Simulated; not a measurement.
# Si3Ge2Pt: a trial structure relaxed, part 3 of 3

Where does this trial cell of Si3Ge2Pt go when cell and atoms are let free?

DFT PBE, scalar-relativistic, plane waves, PAW. The steps go on from the part before.

## (4) Full relaxation

The end of the coarse run is made exact in the group found at a tolerance of 0.06 Å and reduced to its primitive cell.

input.yaml reads:

```yaml
crystal:
  lattice:
    - [4.7458081329, 0.0, 0.0]
    - [-2.3729040664, 4.1099904046, 0.0]
    - [0.0, 0.0, 9.2404364587]
  atoms:
    - { symbol: Si, position: [0.0, 0.0, 0.7587279154] }
    - { symbol: Si, position: [0.0, 0.0, 0.2412720846] }
    - { symbol: Si, position: [0.0, 0.0, 0.0] }
    - { symbol: Ge, position: [0.3333333333, 0.6666666667, 0.5] }
    - { symbol: Ge, position: [0.6666666667, 0.3333333333, 0.5] }
    - { symbol: Pt, position: [0.0, 0.0, 0.5] }
basis:
  ecutwfc: 420
kpoints:
  mp_grid: { grid: [12, 12, 4] }
hamiltonian:
  xc: pbe
scf:
  occupations: { method: gaussian, width: 0.1 }
output:
  forces: true
  stress: true
  eigenvalues: true
  write_density: true
  write_potential: true
  elf: true
  volumetric_format: npy
relax:
  adjacent_minimum: "off"
  f_tol: 0.01
  max_steps: 80
  cell: { stress_tol: 0.05 }
```

Command:

```sh
$ dft run input.yaml --threads 1 --pin off --max-ram 2560MiB --backend cpu --events-out ev --progress --plain --runs-dir out
```

Output:

```text
Warning: RAYON_NUM_THREADS=1 ignored (pool sized by the plan → 1); use --threads N
[... 10 set-up lines as earlier in the session ...]
Crystal: 6 atoms, lattice volume = 180.237 Å³
Basis set: ecut = 420 eV, 3505 PW (Γ), exchange–correlation on 64×64×128 points (8 copies of the dense FFT grid, shifted against one another)
Bands: 35, of which v1, the nominal top of the filled ones, is band 29 counted from 1 (28 counted from 0)
[... 1 set-up line as earlier in the session ...]
Space group: P6/mmm (ITA 191), of the structure as read, at distance tolerance 5.6e-5 Å
k-points: 57 of 576
[... 10 set-up lines as earlier in the session ...]
SCF iter   1: F=—  HF=-23014.827929 eV  |F-HF|=—  |Δ(HF+E_count)|=         —  Δρ=5.87e-3  dr2=3.54e-1  ethr=1.77e-3  ⟨swp⟩=6.0  Hψ=8109  notcnv=0
preconditioner: auto → LDOS  [metal: Δε(μ)=0.021 eV  Ē_g=6.134 eV  σ=0.100 eV  W_gap=0.12  n_scr=36 (ndim 8)  ℏωp=15.1 eV  f_vac=0.131  D(μ)=3.22/eV (n_scr^D=22)  β→1.0]
SCF iter   2: F=—  HF=-23014.793636 eV  |F-HF|=—  |Δ(HF+E_count)|=   3.43e-2  Δρ=2.36e-3  dr2=2.51e-2  ethr=6.10e-4  ⟨swp⟩=2.0  Hψ=2669  notcnv=0  defer=52
SCF iter   3: F=—  HF=-23014.790761 eV  |F-HF|=—  |Δ(HF+E_count)|=   2.87e-3  Δρ=8.11e-4  dr2=3.75e-3  ethr=4.32e-5  ⟨swp⟩=2.0  Hψ=2698  notcnv=0  defer=52
SCF iter   4: F=—  HF=-23014.790176 eV  |F-HF|=—  |Δ(HF+E_count)|=   5.85e-4  Δρ=1.74e-4  dr2=9.84e-5  ethr=6.46e-6  ⟨swp⟩=2.0  Hψ=2588  notcnv=0  defer=52
SCF iter   5: F=—  HF=-23014.790329 eV  |F-HF|=—  |Δ(HF+E_count)|=   1.54e-4  Δρ=8.81e-5  dr2=2.75e-5  ethr=1.70e-7  ⟨swp⟩=2.0  Hψ=3412  notcnv=0  defer=45
SCF iter   6: F=—  HF=-23014.790326 eV  |F-HF|=—  |Δ(HF+E_count)|=   3.46e-6  Δρ=3.04e-5  dr2=2.30e-6  ethr=4.75e-8  ⟨swp⟩=2.0  Hψ=3371  notcnv=0  defer=45
SCF iter   7: F=—  HF=-23014.790325 eV  |F-HF|=—  |Δ(HF+E_count)|=   5.10e-7  Δρ=8.69e-6  dr2=2.03e-7  ethr=3.96e-9  ⟨swp⟩=2.0  Hψ=3363  notcnv=0  defer=43
SCF iter   8: F=-23014.790325 eV  HF=-23014.790325 eV  |F-HF|=1.90e-9  |Δ(HF+E_count)|=   4.41e-8  Δρ=2.67e-6  dr2=1.98e-8  ethr=1.72e-10  ⟨swp⟩=14.1  Hψ=13777  notcnv=0
SCF 1 converged in 8 iterations: F = -23014.790325 eV  dr2 = 1.98e-8
relax step   1: F+E_penalty+E_count = -23014.79032537 eV  Δ(F+E_penalty+E_count) = +0.000e0 eV  max|allowed force component| = 2.408e-1 eV/Å  Δτ_max = 0.0000 Å  P = -0.797 GPa  Ω = 180.237 Å³  (8 SCF iters, dr2 threshold 1.00e-7 eV, accepted)
Crystal: 6 atoms, lattice volume = 179.306 Å³
Basis set: ecut = 420 eV, 3481 PW (Γ), exchange–correlation on 64×64×128 points (8 copies of the dense FFT grid, shifted against one another)
[... 2 set-up lines as earlier in the session ...]
iter 1 solved again at ethr=5.34e-5 eV; its pass at ethr=3.10e-3 eV (dr2=3.10e-2 eV) is discarded
SCF iter   1: F=—  HF=-23014.819509 eV  |F-HF|=—  |Δ(HF+E_count)|=         —  Δρ=1.67e-3  dr2=3.03e-2  ethr=5.34e-5  ⟨swp⟩=1.9  Hψ=9627  notcnv=0
preconditioner: auto → LDOS  [metal: Δε(μ)=0.007 eV  Ē_g=6.177 eV  σ=0.100 eV  W_gap=0.04  n_scr=36 (ndim 8)  ℏωp=15.2 eV  f_vac=0.119  D(μ)=3.59/eV (n_scr^D=22)  β→1.0]
SCF iter   2: F=—  HF=-23014.816167 eV  |F-HF|=—  |Δ(HF+E_count)|=   3.34e-3  Δρ=6.25e-4  dr2=2.55e-3  ethr=5.22e-5  ⟨swp⟩=2.0  Hψ=2606  notcnv=0
SCF iter   3: F=—  HF=-23014.815964 eV  |F-HF|=—  |Δ(HF+E_count)|=   2.03e-4  Δρ=1.55e-4  dr2=1.70e-4  ethr=4.40e-6  ⟨swp⟩=2.0  Hψ=2784  notcnv=0
SCF iter   4: F=—  HF=-23014.816111 eV  |F-HF|=—  |Δ(HF+E_count)|=   1.47e-4  Δρ=4.23e-5  dr2=1.19e-5  ethr=2.93e-7  ⟨swp⟩=2.0  Hψ=2267  notcnv=0
SCF iter   5: F=—  HF=-23014.816111 eV  |F-HF|=—  |Δ(HF+E_count)|=   5.61e-8  Δρ=2.52e-5  dr2=1.03e-6  ethr=2.04e-8  ⟨swp⟩=2.0  Hψ=3428  notcnv=0
SCF iter   6: F=-23014.816110 eV  HF=-23014.816110 eV  |F-HF|=1.34e-8  |Δ(HF+E_count)|=   8.72e-7  Δρ=5.01e-6  dr2=8.57e-8  ethr=1.03e-9  ⟨swp⟩=10.8  Hψ=17159  notcnv=0
SCF 2 converged in 6 iterations: F = -23014.816110 eV  dr2 = 8.57e-8
relax step   2: F+E_penalty+E_count = -23014.81610982 eV  Δ(F+E_penalty+E_count) = -2.578e-2 eV  max|allowed force component| = 1.631e-1 eV/Å  Δτ_max = 0.0039 Å  P = -0.309 GPa  Ω = 179.306 Å³  energy of the carried Pulay correction = +1.157e-4 eV  (6 SCF iters, dr2 threshold 6.00e-7 eV, accepted)
Crystal: 6 atoms, lattice volume = 179.412 Å³
Basis set: ecut = 420 eV, 3445 PW (Γ), exchange–correlation on 64×64×128 points (8 copies of the dense FFT grid, shifted against one another)
iter 1 solved again at ethr=4.66e-5 eV; its pass at ethr=3.10e-3 eV (dr2=2.70e-2 eV) is discarded
SCF iter   1: F=—  HF=-23014.828152 eV  |F-HF|=—  |Δ(HF+E_count)|=         —  Δρ=1.74e-3  dr2=2.64e-2  ethr=4.66e-5  ⟨swp⟩=1.9  Hψ=9635  notcnv=0
preconditioner: auto → LDOS  [metal: Δε(μ)=0.017 eV  Ē_g=6.196 eV  σ=0.100 eV  W_gap=0.09  n_scr=36 (ndim 8)  ℏωp=15.2 eV  f_vac=0.123  D(μ)=3.54/eV (n_scr^D=22)  β→1.0]
SCF iter   2: F=—  HF=-23014.824907 eV  |F-HF|=—  |Δ(HF+E_count)|=   3.24e-3  Δρ=5.94e-4  dr2=2.09e-3  ethr=4.56e-5  ⟨swp⟩=2.0  Hψ=2697  notcnv=0
SCF iter   3: F=—  HF=-23014.824689 eV  |F-HF|=—  |Δ(HF+E_count)|=   2.18e-4  Δρ=1.56e-4  dr2=1.63e-4  ethr=3.61e-6  ⟨swp⟩=2.0  Hψ=2796  notcnv=0
SCF iter   4: F=—  HF=-23014.824822 eV  |F-HF|=—  |Δ(HF+E_count)|=   1.33e-4  Δρ=5.32e-5  dr2=1.36e-5  ethr=2.81e-7  ⟨swp⟩=2.0  Hψ=2588  notcnv=0
SCF iter   5: F=—  HF=-23014.824822 eV  |F-HF|=—  |Δ(HF+E_count)|=   8.23e-7  Δρ=2.05e-5  dr2=8.64e-7  ethr=2.34e-8  ⟨swp⟩=2.7  Hψ=3676  notcnv=0
SCF iter   6: F=-23014.824822 eV  HF=-23014.824822 eV  |F-HF|=3.56e-8  |Δ(HF+E_count)|=   7.83e-8  Δρ=5.13e-6  dr2=4.92e-8  ethr=1.03e-9  ⟨swp⟩=10.9  Hψ=15014  notcnv=0
SCF 3 converged in 6 iterations: F = -23014.824822 eV  dr2 = 4.92e-8
relax step   3: F+E_penalty+E_count = -23014.82482151 eV  Δ(F+E_penalty+E_count) = -8.712e-3 eV  max|allowed force component| = 5.095e-2 eV/Å  Δτ_max = 0.0108 Å  P = -0.146 GPa  Ω = 179.412 Å³  energy of the carried Pulay correction = +1.025e-4 eV  (6 SCF iters, dr2 threshold 6.00e-7 eV, accepted)
Crystal: 6 atoms, lattice volume = 178.612 Å³
Basis set: ecut = 420 eV, 3409 PW (Γ), exchange–correlation on 64×64×128 points (8 copies of the dense FFT grid, shifted against one another)
iter 1 solved again at ethr=9.27e-7 eV; its pass at ethr=3.10e-3 eV (dr2=5.38e-4 eV) is discarded
SCF iter   1: F=—  HF=-23014.825051 eV  |F-HF|=—  |Δ(HF+E_count)|=         —  Δρ=4.05e-4  dr2=6.91e-4  ethr=9.27e-7  ⟨swp⟩=2.1  Hψ=9468  notcnv=0
preconditioner: auto → LDOS  [metal: Δε(μ)=0.019 eV  Ē_g=6.217 eV  σ=0.100 eV  W_gap=0.11  n_scr=36 (ndim 8)  ℏωp=15.2 eV  f_vac=0.125  D(μ)=3.60/eV (n_scr^D=22)  β→1.0]
SCF iter   2: F=—  HF=-23014.824981 eV  |F-HF|=—  |Δ(HF+E_count)|=   7.05e-5  Δρ=2.60e-4  dr2=1.69e-4  ethr=9.27e-7  ⟨swp⟩=2.0  Hψ=2784  notcnv=0
SCF iter   3: F=—  HF=-23014.824947 eV  |F-HF|=—  |Δ(HF+E_count)|=   3.34e-5  Δρ=5.96e-5  dr2=7.96e-6  ethr=2.92e-7  ⟨swp⟩=2.0  Hψ=3518  notcnv=0
SCF iter   4: F=—  HF=-23014.825100 eV  |F-HF|=—  |Δ(HF+E_count)|=   1.53e-4  Δρ=8.64e-6  dr2=1.84e-7  ethr=1.37e-8  ⟨swp⟩=2.0  Hψ=2650  notcnv=0
SCF iter   5: F=-23014.825100 eV  HF=-23014.825100 eV  |F-HF|=8.72e-9  |Δ(HF+E_count)|=   5.43e-8  Δρ=2.96e-6  dr2=2.34e-8  ethr=2.80e-10  ⟨swp⟩=9.8  Hψ=13270  notcnv=0
SCF 4 converged in 5 iterations: F = -23014.825100 eV  dr2 = 2.34e-8
relax step   4: F+E_penalty+E_count = -23014.82510037 eV  Δ(F+E_penalty+E_count) = -2.789e-4 eV  max|allowed force component| = 4.499e-2 eV/Å  Δτ_max = 0.0041 Å  P = +0.101 GPa  Ω = 178.612 Å³  energy of the carried Pulay correction = +2.026e-4 eV  (5 SCF iters, dr2 threshold 1.62e-7 eV, accepted)
Crystal: 6 atoms, lattice volume = 178.941 Å³
iter 1 solved again at ethr=9.91e-8 eV; its pass at ethr=3.10e-3 eV (dr2=5.75e-5 eV) is discarded
SCF iter   1: F=—  HF=-23014.825241 eV  |F-HF|=—  |Δ(HF+E_count)|=         —  Δρ=1.55e-4  dr2=8.06e-5  ethr=9.91e-8  ⟨swp⟩=2.2  Hψ=9469  notcnv=0
preconditioner: auto → LDOS  [metal: Δε(μ)=0.045 eV  Ē_g=6.211 eV  σ=0.100 eV  W_gap=0.24  n_scr=36 (ndim 8)  ℏωp=15.2 eV  f_vac=0.126  D(μ)=3.63/eV (n_scr^D=22)  β→1.0]
SCF iter   2: F=—  HF=-23014.825262 eV  |F-HF|=—  |Δ(HF+E_count)|=   2.14e-5  Δρ=1.04e-4  dr2=2.52e-5  ethr=9.91e-8  ⟨swp⟩=2.0  Hψ=3595  notcnv=0
SCF iter   3: F=—  HF=-23014.825258 eV  |F-HF|=—  |Δ(HF+E_count)|=   4.88e-6  Δρ=2.22e-5  dr2=1.25e-6  ethr=4.35e-8  ⟨swp⟩=2.0  Hψ=3521  notcnv=0
SCF iter   4: F=-23014.825257 eV  HF=-23014.825257 eV  |F-HF|=1.39e-9  |Δ(HF+E_count)|=   2.16e-7  Δρ=3.49e-6  dr2=2.79e-8  ethr=2.18e-10  ⟨swp⟩=7.8  Hψ=13446  notcnv=0
SCF 5 converged in 4 iterations: F = -23014.825257 eV  dr2 = 2.79e-8
relax step   5: F+E_penalty+E_count = -23014.82525739 eV  Δ(F+E_penalty+E_count) = -1.570e-4 eV  max|allowed force component| = 1.518e-3 eV/Å  Δτ_max = 0.0020 Å  P = +0.001 GPa  Ω = 178.941 Å³  energy of the carried Pulay correction = +1.613e-4 eV  (4 SCF iters, dr2 threshold 1.26e-7 eV, accepted)
Initial wavefunctions: pseudopotential atomic-orbital guess (no wavefunctions were taken with the density)
iter 1 solved again at ethr=4.35e-7 eV; its pass at ethr=3.10e-3 eV (dr2=2.52e-4 eV) is discarded
SCF iter   1: F=—  HF=-23014.822424 eV  |F-HF|=—  |Δ(HF+E_count)|=         —  Δρ=2.63e-4  dr2=3.12e-6  ethr=4.35e-7  ⟨swp⟩=3.1  Hψ=13365  notcnv=0
preconditioner: auto → LDOS  [metal: Δε(μ)=0.044 eV  Ē_g=6.210 eV  σ=0.100 eV  W_gap=0.23  n_scr=36 (ndim 8)  ℏωp=15.2 eV  f_vac=0.127  D(μ)=3.63/eV (n_scr^D=22)  β→1.0]
SCF iter   2: F=—  HF=-23014.825063 eV  |F-HF|=—  |Δ(HF+E_count)|=   2.64e-3  Δρ=9.02e-6  dr2=5.38e-7  ethr=5.38e-9  ⟨swp⟩=3.2  Hψ=3396  notcnv=0
SCF iter   3: F=—  HF=-23014.825063 eV  |F-HF|=—  |Δ(HF+E_count)|=   8.50e-8  Δρ=4.33e-6  dr2=3.05e-8  ethr=9.27e-10  ⟨swp⟩=2.0  Hψ=3422  notcnv=0
SCF iter   4: F=—  HF=-23014.825063 eV  |F-HF|=—  |Δ(HF+E_count)|=   6.08e-8  Δρ=2.29e-6  dr2=1.00e-8  ethr=5.26e-11  ⟨swp⟩=2.0  Hψ=3425  notcnv=0
SCF iter   5: F=—  HF=-23014.825063 eV  |F-HF|=—  |Δ(HF+E_count)|=   1.60e-9  Δρ=9.60e-7  dr2=2.52e-9  ethr=1.73e-11  ⟨swp⟩=2.0  Hψ=3407  notcnv=0
SCF iter   6: F=—  HF=-23014.825063 eV  |F-HF|=—  |Δ(HF+E_count)|=  1.31e-10  Δρ=3.86e-7  dr2=4.23e-10  ethr=4.35e-12  ⟨swp⟩=3.0  Hψ=3742  notcnv=0
SCF iter   7: F=-23014.825063 eV  HF=-23014.825063 eV  |F-HF|=3.64e-12  |Δ(HF+E_count)|=  9.46e-11  Δρ=1.12e-7  dr2=2.47e-11  ethr=1.00e-12  ⟨swp⟩=4.9  Hψ=10528  notcnv=0
SCF 6 converged in 7 iterations: F = -23014.825063 eV  dr2 = 2.47e-11
relax step   6: F+E_penalty+E_count = -23014.82506311 eV  Δ(F+E_penalty+E_count) = +1.943e-4 eV  max|allowed force component| = 1.470e-3 eV/Å  Δτ_max = 0.0000 Å  P = +0.001 GPa  Ω = 178.941 Å³  stress off target by 4.71e-3 GPa  SCF on the basis re-selected at this cell (its energy is not comparable with the rows above)  (7 SCF iters)
basis re-selected at this cell: Δ(F+E_penalty+E_count) = +1.943e-4 eV, ΔP = +0.000 GPa vs the last step (what re-selecting the basis moved, of the pressure what is left beyond the Pulay correction that the steps carried, after the strain that the cell walked since its last selection, with what the two solves' SCF thresholds leave and, on support functions, any second-order correction that the steps lacked; it is no measure of the basis error at this ecutwfc). This SCF's stress stands 4.71e-3 GPa from its target on what of the cell is left free (relax.cell.stress_tol is 5.00e-2 GPa) and its largest allowed force component is 1.47e-3 eV/Å (relax.f_tol is 1.00e-2 eV/Å): within both
SCF converged after 7 iterations
Free energy (F): -23014.825063 eV
Harris-Foulkes:  -23014.825063 eV  (|F-HF|=3.64e-12)
Internal energy: -23014.806939 eV  (E = F + TS)
E sigma→0 (E₀):  -23014.816001 eV
Entropy (-TS):   -0.018124 eV (-3.021 meV/atom)
Fermi energy:    4.731829 eV
--- Per-component energies (eV) ---
  E_band       = -884.774559
  E_kinetic    = 968.808075
  E_local      = -14124.608699  (includes V_loc(G=0)·N_el)
  E_nonlocal   = 1106.703251
  E_hartree    = 6316.149425
  E_xc         = -572.193429
  E_vxc        = -563.097344  (∫ρ·V_xc dr)
  E_paw        = -15022.154634  (= ΣΔE_a)
  E_vpaw       = -904.879878  (= ΣTr[D̂ρ^β])
  E_aug_tail   = 0.000847  (compensation charges beyond the density's cutoff)
  E_ewald      = -1687.511775
  E_smearing   = -0.018124  (= −TS)
  E_closure    = 0.000000  (closes the sum)
  Σ components = -23014.825063   (vs F -23014.825063, Δ=0.00e0)
--- Forces (eV/Å), atoms counted from 1 ---
  atom   1  Si     0.00000000     0.00000000    -0.00146965
  atom   2  Si    -0.00000000    -0.00000000     0.00146965
  atom   3  Si     0.00000000    -0.00000000     0.00000000
  atom   4  Ge    -0.00000000    -0.00000000     0.00000000
  atom   5  Ge     0.00000000     0.00000000    -0.00000000
  atom   6  Pt     0.00000000    -0.00000000     0.00000000
  max |Σ_I F_I| component: 9.25e-17 eV/Å
--- Stress (GPa, compression-positive) ---
       -0.000712      -0.000000      -0.000000
       -0.000000      -0.000712      -0.000000
       -0.000000      -0.000000       0.004712
  P = ⅓ Tr σ = 0.0011 GPa (0.011 kbar)
--- Band table (eV; the first three rows and the last of 57) ---
  k-point 0: bands = ["-94.3789", "-48.7560", "-48.5649", "-48.5649", "-20.4499", "-20.4030", "-20.4030", "-20.3689", "-20.3678", "-20.3678", "-20.3613", "-20.3613", "-20.3161", "-20.3161", "-6.9112", "-4.4384", "-3.0481", "-1.8866", "-0.6872", "-0.6872", "-0.0969", "0.6090", "0.6090", "1.3315", "3.5976", "3.7044", "3.7044", "5.1438", "5.3390", "5.3390", "5.6740", "5.6740", "5.9311", "6.2269", "6.2269"]
  k-point 1: bands = ["-94.3789", "-48.7561", "-48.5649", "-48.5649", "-20.4499", "-20.4030", "-20.4030", "-20.3689", "-20.3678", "-20.3678", "-20.3613", "-20.3613", "-20.3161", "-20.3161", "-6.9052", "-4.4367", "-3.2568", "-1.3923", "-0.6872", "-0.6872", "-0.0969", "0.6064", "0.6064", "0.7231", "3.8068", "3.8068", "3.9453", "4.9368", "4.9730", "4.9730", "5.6744", "5.6744", "6.4514", "6.6202", "6.6202"]
  k-point 2: bands = ["-94.3789", "-48.7561", "-48.5649", "-48.5649", "-20.4499", "-20.4030", "-20.4030", "-20.3689", "-20.3678", "-20.3678", "-20.3613", "-20.3613", "-20.3161", "-20.3161", "-6.8991", "-4.4348", "-3.4041", "-0.6872", "-0.6872", "-0.5582", "-0.2071", "-0.0969", "0.6038", "0.6038", "3.9578", "3.9578", "4.2460", "4.6578", "4.6578", "4.7451", "5.6748", "5.6748", "6.9450", "6.9450", "7.2499"]
  k-point 56: bands = ["-94.3789", "-48.7560", "-48.5651", "-48.5651", "-20.4280", "-20.4280", "-20.4203", "-20.4088", "-20.3825", "-20.3825", "-20.3555", "-20.3233", "-20.3233", "-20.2643", "-4.4093", "-4.4093", "-4.1787", "-3.8536", "-1.2509", "-0.1178", "0.1480", "0.1480", "0.2474", "0.9585", "0.9585", "3.5005", "3.5005", "4.7355", "4.7355", "5.2358", "5.2358", "6.2806", "7.0589", "7.0589", "7.8412"]
--- Relaxed structure (5 steps of the walk, 5 accepted, 1 SCFs on fresh bases) ---
  F+E_penalty+E_count = -23014.82506311 eV   max|allowed force component| = 1.470e-3 eV/Å   (the final SCF, on the basis selected at the relaxed cell)
  cell:  # Å, volume = 178.9412 Å³
    - [4.777272144019914, -2.9058982796172146e-11, -1.1936746524072318e-18]
    - [-2.3886360719847914, 4.137239037527526, 5.968373261973241e-19]
    - [-2.3241720838723575e-18, -8.506460931382146e-33, 9.053568035356083]
  atoms:
    - { symbol: Si, position: [4.9177216098810864e-20, 3.454324966605569e-31, 0.7600928839711589] }
    - { symbol: Si, position: [-4.9177216098811056e-20, -3.4552621609806436e-31, 0.23990711602884104] }
    - { symbol: Si, position: [-4.815030973092848e-35, -7.809953125897951e-36, -1.5644314022486285e-20] }
    - { symbol: Ge, position: [0.3333333333333333, 0.6666666666666667, 0.5] }
    - { symbol: Ge, position: [0.6666666666666667, 0.3333333333333333, 0.5] }
    - { symbol: Pt, position: [-9.62964972193618e-35, -5.466967187914388e-35, 0.5] }
```

It took 63 s on 1 thread of Intel Xeon 6975P-C (Granite Rapids), shared host; peak memory 0.67 GiB.

Relaxation path:

```csv
step,E - E(step 1) (eV/cell),largest force component (eV/Å),pressure (GPa),volume (Å³)
1,0.0000,0.2408,-0.80,180.24
2,-0.0258,0.1631,-0.31,179.31
3,-0.0345,0.0509,-0.15,179.41
4,-0.0348,0.0450,0.10,178.61
5,-0.0349,0.0015,0.00,178.94
6,-0.0347,0.0015,0.00,178.94
```

Step 1 is the start. Step 6 repeats the geometry before it on a plane-wave basis chosen anew for that cell, so its energy need not be comparable with the rows above.

|  | before | after | change |
| --- | --- | --- | --- |
| a (Å) | 4.746 | 4.777 | +0.7 % |
| b (Å) | 4.746 | 4.777 | +0.7 % |
| c (Å) | 9.240 | 9.054 | -2.0 % |
| volume (Å³/atom) | 30.04 | 29.82 | -0.7 % |
| shortest distance (Å) | 2.229 | 2.172 | -2.6 % |
| space group (0.01 Å) | P6/mmm | P6/mmm | same |

The run keeps the 24 symmetry operations of the start, so it could not have lowered the symmetry.

Density in a lattice plane of the grid's cell (edges 4.78 and 9.05 Å, at 0.000 of the third edge), which holds Si and Pt.

Ten even steps from '0' (0.01 e/Å³) to '9' (11.98 e/Å³):
```
000000000000
000000000000
000000000000
000000000000
000000000000
000000000000
000000000000
100000000000
641000000014
971000000017
641000000014
100000000000
000000000000
000000000000
000000000000
000000000000
000000000000
000000000000
000000000000
000000000000
```
Columns run along the first of these edges and rows up along the second, over one cell in 12 and 20 even steps from the bottom left corner. Atoms in the plane (fractional): Si at (0.00, 0.76), Si at (1.00, 0.24), Si at (1.00, 1.00), Pt at (1.00, 0.50).

ELF in the same plane.

Ten even steps from '0' (0.02) to '9' (0.83):
```
569861016896
999740004799
999741014799
458851015885
748841014884
789720002798
876411011467
443322222334
774333333347
785334343358
774333333347
443322222334
876411011467
789720002798
748841014884
458851015885
999741014799
999740004799
569861016896
738961016983
```
Columns run along the first of these edges and rows up along the second, over one cell in 12 and 20 even steps from the bottom left corner. Atoms in the plane (fractional): Si at (0.00, 0.76), Si at (1.00, 0.24), Si at (1.00, 1.00), Pt at (1.00, 0.50).

Both are smooth fields of the valence electrons: close to the nuclei they are not physical.

Outside the cores ELF peaks at 0.85 in the shell around Si, 1.0 Å from Si; 0.79 on the Si–Pt line, 0.8 Å from Si; 0.76 beside Si, off the lines to its neighbours, 1.0 Å from Si.

## (5) Changing settings: xc rpbe, ecutwfc left out

input.yaml reads:

```yaml
crystal:
  lattice:
    - [4.777272144, 0.0, 0.0]
    - [-2.388636072, 4.1372390375, 0.0]
    - [0.0, 0.0, 9.0535680354]
  atoms:
    - { symbol: Si, position: [0.0, 0.0, 0.760092884] }
    - { symbol: Si, position: [0.0, 0.0, 0.239907116] }
    - { symbol: Si, position: [0.0, 0.0, 0.0] }
    - { symbol: Ge, position: [0.3333333333, 0.6666666667, 0.5] }
    - { symbol: Ge, position: [0.6666666667, 0.3333333333, 0.5] }
    - { symbol: Pt, position: [0.0, 0.0, 0.5] }
kpoints:
  mp_grid: { grid: [12, 12, 4] }
hamiltonian:
  xc: rpbe
scf:
  occupations: { method: gaussian, width: 0.1 }
output:
  forces: true
  eigenvalues: true
  stress: true
```

Command:

```sh
$ dft run input.yaml --threads 1 --pin off --max-ram 2560MiB --backend cpu --events-out ev --progress --plain --runs-dir out
```

Output (excerpt; [...] marks lines left out):

```text
Warning: RAYON_NUM_THREADS=1 ignored (pool sized by the plan → 1); use --threads N
[...]
[... 4 set-up lines as earlier in the session ...]
Functional definition: RPBE
[...]
Crystal: 6 atoms, lattice volume = 178.941 Å³
[...]
  atom   3  Si     0.00000000     0.00000000     0.00000000
  atom   4  Ge    -0.00000000     0.00000000     0.00000000
  atom   5  Ge    -0.00000000    -0.00000000     0.00000000
  atom   6  Pt     0.00000000     0.00000000     0.00000000
[...]
--- Stress (GPa, compression-positive) ---
        1.215395       0.000000       0.000000
        0.000000       1.215395       0.000000
        0.000000       0.000000       1.085634
  P = ⅓ Tr σ = 1.1721 GPa (11.721 kbar)
--- Band table (eV; the first three rows and the last of 57) ---
[...]
```

It took 9.4 s on 1 thread of Intel Xeon 6975P-C (Granite Rapids), shared host; peak memory 0.62 GiB.

| run | ending | energy change | pressure (GPa) | gap (eV) | force (eV/Å) | cycles | time |
| --- | --- | --- | --- | --- | --- | --- | --- |
| step 4 | converged | - | 0.0 | 0.00 | 0.00 | - | 63 s |
| variant | converged | not comparable | 1.2 | 0.00 | 0.10 | 8 | 9.4 s |

Total energies don't compare across a change of functional; the pressure goes from 0.0 to 1.2 GPa and the largest force goes from 0.00 to 0.10 eV/Å. At this fixed cell a higher pressure means that this functional prefers a larger volume than the reference.

## (6) Summary of results

The summary covers parts 1 to 3. Changes of volume or cell count from the first structure of part 1.

| quantity | value |
| --- | --- |
| symmetry at the end (tolerance 0.05 Å) | space group P6/mmm (No. 191) |
| conventional cell | a = 4.777 Å, b = 4.777 Å, c = 9.054 Å, α = 90.00°, β = 90.00°, γ = 120.00° |
| volume | 29.82 Å³/atom |
| energy over the elements | +0.93 eV/atom |
| gap on the mesh | none (metal) |

In words: The space group P6/mmm (No. 191) is kept, and the volume per atom grows by 82.3 % from the first guess. With a positive formation energy it can't be a ground state. No finished test with a distortion of lower symmetry is shown, so the end may be a saddle point. The runs treat Pt without spin-orbit coupling.
